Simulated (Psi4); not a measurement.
# C2H3I (vinyl iodide) at PBE/def2-TZVPD (density fitting, core potential, sweep point 4), part 2 of 2

Psi4 1.11. Earlier steps stand in the parts before.

**3. The triplet, same level**

Input file calc.in:

```
memory 1600 MB

molecule m {
  0 3
  C     -0.623630     0.074510    -0.453950
  C      0.367050     0.159830     0.405510
  I      1.855940    -1.318090     0.606980
  H     -0.746580    -0.761190    -1.121300
  H     -1.360720     0.858360    -0.517770
  H      0.507930     0.986570     1.080530
  symmetry c1
}

set basis def2-TZVPD
set reference uks
set puream true
set scf_type df
set dft_radial_points 99
set dft_spherical_points 590
set maxiter 150

energy("pbe")
```

Launch:

```console
$ psi4 calc.in calc.out -n 1
```

calc.out:

```text
Psi4 1.11 release

   => Loading Basis Set <=

    Name: DEF2-TZVPD
    Role: ORBITAL
    Keyword: BASIS

    !!!  WARNING: ECP capability is in beta. Please check occupations closely.  !!!

         ---------------------------------------------------------
                                   SCF
                              UKS Reference
                        1 Threads,   1525 MiB Core
         ---------------------------------------------------------

  ==> Geometry <==

    Molecular point group: c1
    Full point group: C1

    Geometry (in Angstrom), charge = 0, multiplicity = 3:

       Center              X                  Y                   Z               Mass
    ------------   -----------------  -----------------  -----------------  -----------------
         C           -2.123268272063     1.135832639935    -0.946935758863    12.000000000000
         C           -1.132588272063     1.221152639935    -0.087475758863    12.000000000000
         I            0.356301727937    -0.256767360065     0.113994241137   126.904471900000
         H           -2.246218272063     0.300132639935    -1.614285758863     1.007825032230
         H           -2.860358272063     1.919682639935    -1.010755758863     1.007825032230
         H           -0.991708272063     2.047892639935     0.587544241137     1.007825032230

  Running in c1 symmetry.

  Rotational constants: A =      1.79650  B =      0.10750  C =      0.10143 [cm^-1]
  Rotational constants: A =  53857.79499  B =   3222.66193  C =   3040.71613 [MHz]
  Nuclear repulsion =  104.687587581209115

  Charge       = 0
  Multiplicity = 3
  Electrons    = 40
  Nalpha       = 21
  Nbeta        = 19

  ==> Algorithm <==

  SCF Algorithm Type is DF.
  DIIS enabled.
  MOM disabled.
  Fractional occupation disabled.
  Guess Type is SAD.
  Energy threshold   = 1.00e-06
  Density threshold  = 1.00e-06
  Integral threshold = 1.00e-12

  ==> Primary Basis <==

  Basis Set: DEF2-TZVPD
    Blend: DEF2-TZVPD
    Number of shells: 60
    Number of basis functions: 160
    Number of Cartesian functions: 182
    Spherical Harmonics?: true
    Max angular momentum: 3

  Core potential: DEF2-TZVPD
    Number of shells: 4
    Number of ECP primitives: 29
    Number of ECP core electrons: 28
    Max angular momentum: 3

  ==> DFT Potential <==

   => LibXC <=

    Version 7.1.2

   => Composite Functional: PBE <=

    PBE GGA Exchange-Correlation Functional

    Deriv               =              1
    GGA                 =           TRUE
    Meta                =          FALSE

    Exchange Hybrid     =          FALSE
    MP2 Hybrid          =          FALSE

   => Exchange Functionals <=

    1.0000     XC_GGA_X_PBE

   => Correlation Functionals <=

    1.0000     XC_GGA_C_PBE

   => LibXC Density Thresholds  <==

    XC_GGA_C_PBE:  1.00E-12
    XC_GGA_X_PBE:  1.00E-15

   => Molecular Quadrature <=

    Radial Scheme          =       TREUTLER
    Pruning Scheme         =           NONE
    Nuclear Scheme         =       TREUTLER

    Blocking Scheme        =         OCTREE
    BS radius alpha        =              1
    Pruning alpha          =              1
    Radial Points          =             99
    Spherical Points       =            590
    Total Points           =         336845
    Total Blocks           =           2489
    Max Points             =            256
    Max Functions          =            158
    Weights Tolerance      =       1.00E-15

   => Loading Basis Set <=

    Name: (DEF2-TZVPD AUX)
    Role: JKFIT
    Keyword: DF_BASIS_SCF

  ==> Integral Setup <==

  DFHelper Memory: AOs need 0.087 GiB; user supplied 0.087 GiB.
  SCF_SUBTYPE=INCORE selected. In-core MEM_DF algorithm will be used.
  Using in-core AOs.

  ==> MemDFJK: Density-Fitted J/K Matrices <==

    J tasked:                   Yes
    K tasked:                    No
    wK tasked:                   No
    Memory [MiB]:                89
    Algorithm:                 Core
    Schwarz Cutoff:           1E-12
    Mask sparsity (%):       1.0078
    Fitting Condition:        1E-10

   => Auxiliary Basis Set <=

  Basis Set: (DEF2-TZVPD AUX)
    Blend: DEF2-UNIVERSAL-JKFIT
    Number of shells: 114
    Number of basis functions: 422
    Number of Cartesian functions: 547
    Spherical Harmonics?: true
    Max angular momentum: 5

  Cached 50.0% of DFT collocation blocks in 0.648 [GiB].

  Minimum eigenvalue in the overlap matrix is 9.5902792678E-06.
  Reciprocal condition number of the overlap matrix is 9.5342330606E-07.
    Using symmetric orthogonalization.

  ==> Pre-Iterations <==

  SCF Guess: Superposition of Atomic Densities via on-the-fly atomic UHF (no occupation information).

   -------------------------
    Irrep   Nso     Nmo
   -------------------------
     A        160     160
   -------------------------
    Total     160     160
   -------------------------

  ==> Iterations <==

                           Total Energy        Delta E     RMS |[F,P]|

   @DF-UKS iter SAD:  -373.21031531423188   -3.73210e+02   0.00000e+00
   @DF-UKS iter   1:  -374.55772979631746   -1.34741e+00   8.04915e-03 ADIIS/DIIS
   @DF-UKS iter   2:  -370.73728086558799    3.82045e+00   1.43174e-02 ADIIS/DIIS
   @DF-UKS iter   3:  -375.10138411121306   -4.36410e+00   3.91277e-03 ADIIS/DIIS
   @DF-UKS iter   4:  -374.74626677190520    3.55117e-01   6.26228e-03 ADIIS/DIIS
   @DF-UKS iter   5:  -375.35435821696689   -6.08091e-01   2.01981e-03 ADIIS/DIIS
   @DF-UKS iter   6:  -375.42335891738202   -6.90007e-02   1.08202e-03 ADIIS/DIIS
   @DF-UKS iter   7:  -375.42498747309082   -1.62856e-03   1.04652e-03 ADIIS/DIIS
   @DF-UKS iter   8:  -375.43371622147600   -8.72875e-03   8.17358e-04 ADIIS/DIIS
   @DF-UKS iter   9:  -375.43307528208487    6.40939e-04   8.41101e-04 ADIIS/DIIS
   @DF-UKS iter  10:  -375.43824296482882   -5.16768e-03   7.10760e-04 ADIIS/DIIS
   @DF-UKS iter  11:  -375.44597509438557   -7.73213e-03   4.68539e-04 ADIIS/DIIS
   @DF-UKS iter  12:  -375.44771008824523   -1.73499e-03   3.75558e-04 ADIIS/DIIS
   @DF-UKS iter  13:  -375.45064537883064   -2.93529e-03   1.63200e-04 ADIIS/DIIS
   @DF-UKS iter  14:  -375.45132034675015   -6.74968e-04   3.21557e-05 DIIS
   @DF-UKS iter  15:  -375.45133913066741   -1.87839e-05   1.26756e-05 DIIS
   @DF-UKS iter  16:  -375.45133886122704    2.69440e-07   1.36070e-05 DIIS
   @DF-UKS iter  17:  -375.45133977557646   -9.14349e-07   1.31375e-05 DIIS
   @DF-UKS iter  18:  -375.45134198735894   -2.21178e-06   1.04560e-05 DIIS
   @DF-UKS iter  19:  -375.45134439621398   -2.40886e-06   7.82682e-06 DIIS
   @DF-UKS iter  20:  -375.45134777467149   -3.37846e-06   3.02257e-06 DIIS
   @DF-UKS iter  21:  -375.45134805126622   -2.76595e-07   1.84347e-06 DIIS
   @DF-UKS iter  22:  -375.45134814444896   -9.31827e-08   5.06236e-07 DIIS
  Energy and wave function converged.

  ==> Post-Iterations <==

   Electrons on quadrature grid:
      Nalpha   =   20.9999999767 ; deviation = -2.333e-08
      Nbeta    =   18.9999999736 ; deviation = -2.643e-08
      Ntotal   =   39.9999999502 ; deviation = -4.977e-08

   @Spin Contamination Metric:   6.228099241E-03
   @S^2 Expected:                2.000000000E+00
   @S^2 Observed:                2.006228099E+00
   @S   Expected:                1.000000000E+00
   @S   Observed:                1.000000000E+00

    Orbital Energies [Eh]
    ---------------------

    Alpha Occupied:

       1A     -9.924823     2A     -9.888093     3A     -6.639128
       4A     -4.704286     5A     -4.699667     6A     -4.693752
       7A     -1.842726     8A     -1.841697     9A     -1.837000
      10A     -1.833342    11A     -1.832451    12A     -0.744095
      13A     -0.657718    14A     -0.523749    15A     -0.432613
      16A     -0.394286    17A     -0.323662    18A     -0.316618
      19A     -0.255256    20A     -0.254591    21A     -0.080760

    Alpha Virtual:

      22A     -0.076284    23A     -0.006943    24A      0.008608
      25A      0.010390    26A      0.016311    27A      0.042686
      28A      0.048277    29A      0.057949    30A      0.064293
      31A      0.080754    32A      0.086557    33A      0.100783
      34A      0.119890    35A      0.132782    36A      0.135023
      37A      0.144889    38A      0.170136    39A      0.182346
      40A      0.189219    41A      0.194772    42A      0.213580
      43A      0.225354    44A      0.227992    45A      0.240397
      46A      0.258777    47A      0.266406    48A      0.267507
      49A      0.276238    50A      0.283917    51A      0.308919
      52A      0.313082    53A      0.321609    54A      0.341517
      55A      0.346037    56A      0.346944    57A      0.361341
      58A      0.382450    59A      0.386732    60A      0.399988
      61A      0.405473    62A      0.427141    63A      0.436223
      64A      0.443289    65A      0.489741    66A      0.495653
      67A      0.521243    68A      0.535447    69A      0.576185
      70A      0.623443    71A      0.640444    72A      0.677320
      73A      0.683633    74A      0.687166    75A      0.695177
      76A      0.731282    77A      0.754111    78A      0.761980
      79A      0.780907    80A      0.800380    81A      0.810463
      82A      0.815239    83A      0.836479    84A      0.840974
      85A      0.878057    86A      0.997272    87A      1.011422
      88A      1.047769    89A      1.076917    90A      1.107656
      91A      1.159777    92A      1.173300    93A      1.204688
      94A      1.303919    95A      1.360202    96A      1.407316
      97A      1.421965    98A      1.433814    99A      1.434249
     100A      1.469869   101A      1.493738   102A      1.524771
     103A      1.620251   104A      1.683266   105A      1.751153
     106A      1.757199   107A      1.781402   108A      1.829235
     109A      1.873506   110A      1.881912   111A      1.989980
     112A      2.055074   113A      2.071864   114A      2.233982
     115A      2.333457   116A      2.340692   117A      2.473706
     118A      2.486834   119A      2.533824   120A      2.619060
     121A      2.657428   122A      2.704225   123A      2.734499
     124A      2.810677   125A      2.819439   126A      2.911126
     127A      2.916350   128A      2.920066   129A      2.975189
     130A      3.005284   131A      3.016223   132A      3.026007
     133A      3.066112   134A      3.108555   135A      3.123855
     136A      3.187816   137A      3.232707   138A      3.272131
     139A      3.347149   140A      3.361311   141A      3.386311
     142A      3.432871   143A      3.550139   144A      3.591867
     145A      3.694845   146A      4.095880   147A      4.198659
     148A      4.280894   149A      4.345443   150A      4.414079
     151A      4.508535   152A      4.545429   153A      4.858997
     154A     21.953673   155A     22.492646   156A     34.327780
     157A     34.374921   158A     34.617493   159A     42.761241
     160A    118.026034

    Beta Occupied:

       1A     -9.913900     2A     -9.875858     3A     -6.638216
       4A     -4.703959     5A     -4.697644     6A     -4.693397
       7A     -1.841563     8A     -1.839807     9A     -1.836925
      10A     -1.831360    11A     -1.830996    12A     -0.716504
      13A     -0.642921    14A     -0.500391    15A     -0.421968
      16A     -0.382072    17A     -0.309857    18A     -0.276548
      19A     -0.250746

    Beta Virtual:

      20A     -0.203670    21A     -0.063945    22A     -0.008460
      23A     -0.000689    24A      0.012860    25A      0.018878
      26A      0.025536    27A      0.049544    28A      0.054155
      29A      0.064078    30A      0.073522    31A      0.090899
      32A      0.096722    33A      0.106303    34A      0.133889
      35A      0.139100    36A      0.150169    37A      0.150542
      38A      0.188951    39A      0.196568    40A      0.197360
      41A      0.206139    42A      0.219855    43A      0.230768
      44A      0.237671    45A      0.250677    46A      0.270425
      47A      0.272041    48A      0.280134    49A      0.290282
      50A      0.291938    51A      0.315956    52A      0.328403
      53A      0.333799    54A      0.350553    55A      0.355496
      56A      0.367958    57A      0.372214    58A      0.395041
      59A      0.403366    60A      0.416087    61A      0.420801
      62A      0.437829    63A      0.441933    64A      0.455376
      65A      0.505905    66A      0.524758    67A      0.539890
      68A      0.544198    69A      0.590017    70A      0.641671
      71A      0.646820    72A      0.685640    73A      0.701008
      74A      0.707467    75A      0.716536    76A      0.742029
      77A      0.772802    78A      0.787099    79A      0.797296
      80A      0.812197    81A      0.820510    82A      0.825684
      83A      0.844189    84A      0.876440    85A      0.893218
      86A      1.007265    87A      1.045999    88A      1.066723
      89A      1.092630    90A      1.137062    91A      1.182347
      92A      1.200211    93A      1.211182    94A      1.321283
      95A      1.369901    96A      1.419878    97A      1.429813
      98A      1.445832    99A      1.472886   100A      1.500763
     101A      1.503507   102A      1.527946   103A      1.641199
     104A      1.736540   105A      1.771843   106A      1.775730
     107A      1.803519   108A      1.874246   109A      1.890004
     110A      1.895239   111A      2.002372   112A      2.079371
     113A      2.101854   114A      2.259473   115A      2.354121
     116A      2.369872   117A      2.479433   118A      2.536837
     119A      2.556135   120A      2.659690   121A      2.676379
     122A      2.713469   123A      2.756923   124A      2.856237
     125A      2.864512   126A      2.915956   127A      2.925431
     128A      2.930878   129A      2.997039   130A      3.030576
     131A      3.053961   132A      3.083441   133A      3.111188
     134A      3.118906   135A      3.177927   136A      3.202076
     137A      3.249099   138A      3.320301   139A      3.364956
     140A      3.420462   141A      3.426439   142A      3.461972
     143A      3.573859   144A      3.637854   145A      3.720752
     146A      4.124056   147A      4.215283   148A      4.350692
     149A      4.365534   150A      4.422679   151A      4.520073
     152A      4.583208   153A      4.876100   154A     21.969212
     155A     22.508184   156A     34.331157   157A     34.375357
     158A     34.617903   159A     42.762829   160A    118.026626

    Final Occupation by Irrep:
              A
    DOCC [    19 ]
    SOCC [     2 ]
    NA   [    21 ]
    NB   [    19 ]

  @DF-UKS Final Energy:  -375.45134814444896

   => Energetics <=

    Nuclear Repulsion Energy =            104.6875875812091152
    One-Electron Energy =                -829.4103658929938092
    Two-Electron Energy =                 383.3304006153720138
    DFT Exchange-Correlation Energy =     -34.0589704480362059
    Empirical Dispersion Energy =           0.0000000000000000
    VV10 Nonlocal Energy =                  0.0000000000000000
    Total Energy =                       -375.4513481444489571

  UHF NO Occupations:
  HONO-2 :   19  A 1.9989256
  HONO-1 :   20  A 1.0000000
  HONO-0 :   21  A 1.0000000
  LUNO+0 :   22  A 0.0010744
  LUNO+1 :   23  A 0.0007291
  LUNO+2 :   24  A 0.0006874
  LUNO+3 :   25  A 0.0002116

Computation Completed

Properties will be evaluated at   0.000000,   0.000000,   0.000000 [a0]

Properties computed using the SCF density matrix

 Multipole Moments:

 ------------------------------------------------------------------------------------
     Multipole            Electronic (a.u.)      Nuclear  (a.u.)        Total (a.u.)
 ------------------------------------------------------------------------------------

 L = 1.  Multiply by 2.5417464519 to convert [e a0] to [Debye]
 Dipole X            :         31.7218743          -31.6073341            0.1145402
 Dipole Y            :        -22.6339320           22.6586394            0.0247074
 Dipole Z            :         10.2996555          -10.1933913            0.1062642
 Magnitude           :                                                    0.1581834

 ------------------------------------------------------------------------------------

	total time  =        128 seconds =       2.13 minutes

    Psi4 run time: 0:02:08.95
```

Wall time 2.2 min (1 thread of Intel Xeon Platinum 8259CL at 2.50GHz (Skylake/Cascade Lake), shared host); peak memory 0.98 GiB.

**4. Results**

This closing draws on all 2 parts.

At PBE/def2-TZVPD (density fitting, core potential, sweep point 4):

| quantity | value |
| --- | --- |
| singlet: total energy | -375.60349 Eh |
| singlet: dipole moment | 1.28 D |
| singlet: HOMO energy | -6.07 eV |
| singlet: LUMO energy | -1.76 eV |
| singlet: HOMO–LUMO gap | 4.31 eV |
| triplet: total energy | -375.45135 Eh |
| triplet: dipole moment | 0.40 D |
| triplet: HOMO energy (highest over α and β) | -2.20 eV |
| triplet: ⟨S²⟩ | 2.006 |
| vertical energy of the triplet above the singlet | 4.140 eV |

**Reading.** At this shape the triplet lies 4.14 eV (399 kJ/mol) above the singlet.
